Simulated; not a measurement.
# KMgH3: the cost of one run

Computed with an electronic-structure code (DFT PBEsol, scalar-relativistic, plane waves, PAW, unless a step's input says otherwise).

7 further runs of the same task are left out: 7 set aside as unsound or not needed.

### 1 The structure to begin with

The structure is cubic, space group Pm-3m (No. 221). Conventional cell: a = 3.975 Å, b = 3.975 Å, c = 3.975 Å, α = 90.00°, β = 90.00°, γ = 90.00°. Around K (site symmetry m-3m) lie 12 H at 2.81 Å. Mg (site symmetry m-3m) has 6 H at 1.99 Å as nearest neighbours. H (site symmetry 4/mmm) is surrounded by 2 Mg at 1.99 Å and 4 K at 2.81 Å.

Coordinates:

```cif
data_structure
_symmetry_space_group_name_H-M 'P 1'
_symmetry_Int_Tables_number 1
_cell_length_a 3.9752
_cell_length_b 3.9752
_cell_length_c 3.9752
_cell_angle_alpha 90.000
_cell_angle_beta 90.000
_cell_angle_gamma 90.000
_cell_volume 62.82
loop_
_atom_site_label
_atom_site_type_symbol
_atom_site_fract_x
_atom_site_fract_y
_atom_site_fract_z
_atom_site_occupancy
K1 K 0.00000 0.00000 0.00000 1
Mg1 Mg 0.50000 0.50000 0.50000 1
H1 H 0.00000 0.50000 0.50000 1
H2 H 0.50000 0.00000 0.50000 1
H3 H 0.50000 0.50000 0.00000 1
```

It is the result of an earlier relaxation at this level (volume 12.56 Å³/atom; gap on the mesh: 2.37 eV).

### 2 The scan

The energy is mapped over two normal modes frozen in (zone-centre modes of the cell shown).

- amplitude of mode 4 (188 cm⁻¹), largest displacement: 11 values from −0.163 to 0.163 Å
- amplitude of mode 14 (1209 cm⁻¹), largest displacement: 11 values from −0.159 to 0.159 Å

Nothing else is relaxed (the cell and all other modes fixed). Energies count from the relaxed high-symmetry cell. Points are written as (first, second).

The modes come from a phonon run on the reference cell, made beforehand.

Displacement patterns for an amplitude of 1 (Å):

```csv
atom,x1,y1,z1,x2,y2,z2
K1,-0.670,0.000,0.000,0.000,-0.002,0.000
Mg2,1.000,0.000,0.000,0.000,-0.021,0.000
H3,0.698,0.000,0.000,0.000,-0.202,0.000
H4,0.584,0.000,0.000,0.000,1.000,0.000
H5,0.584,0.000,0.000,0.000,-0.202,0.000
```

### 3 Grid point (−0.163 Å, −0.159 Å)

input.yaml

```yaml
crystal:
  lattice:
    - [3.9751780491, 0.0, 0.0]
    - [0.0, 3.9751780491, 0.0]
    - [0.0, 0.0, 3.9751780491]
  atoms:
    - { symbol: K, position: [0.0274640493, 8.25591e-05, 0.0] }
    - { symbol: Mg, position: [0.4589955474, 0.500855759, 0.5] }
    - { symbol: H, position: [-0.0286384719, 0.5080808779, 0.5] }
    - { symbol: H, position: [0.476033315, -0.0399982084, 0.5] }
    - { symbol: H, position: [0.476033315, 0.5080808779, 0.0] }
basis:
  ecutwfc: 520.0
kpoints:
  mp_grid: { grid: [8, 8, 8] }
hamiltonian:
  xc: pbesol
scf:
  occupations: { method: gaussian, width: 0.05 }
output:
  forces: true
  stress: true
  eigenvalues: true
```

Launch:

```
> dft run input.yaml --threads 1 --pin off --max-ram 2048MiB --backend cpu --events-out ev --progress --plain --runs-dir out
```

Q: Estimate wall time and peak memory on 1 thread of Intel Xeon 6975P-C (Granite Rapids), shared host.

About 8.3 s, with a peak of 0.57 GiB.
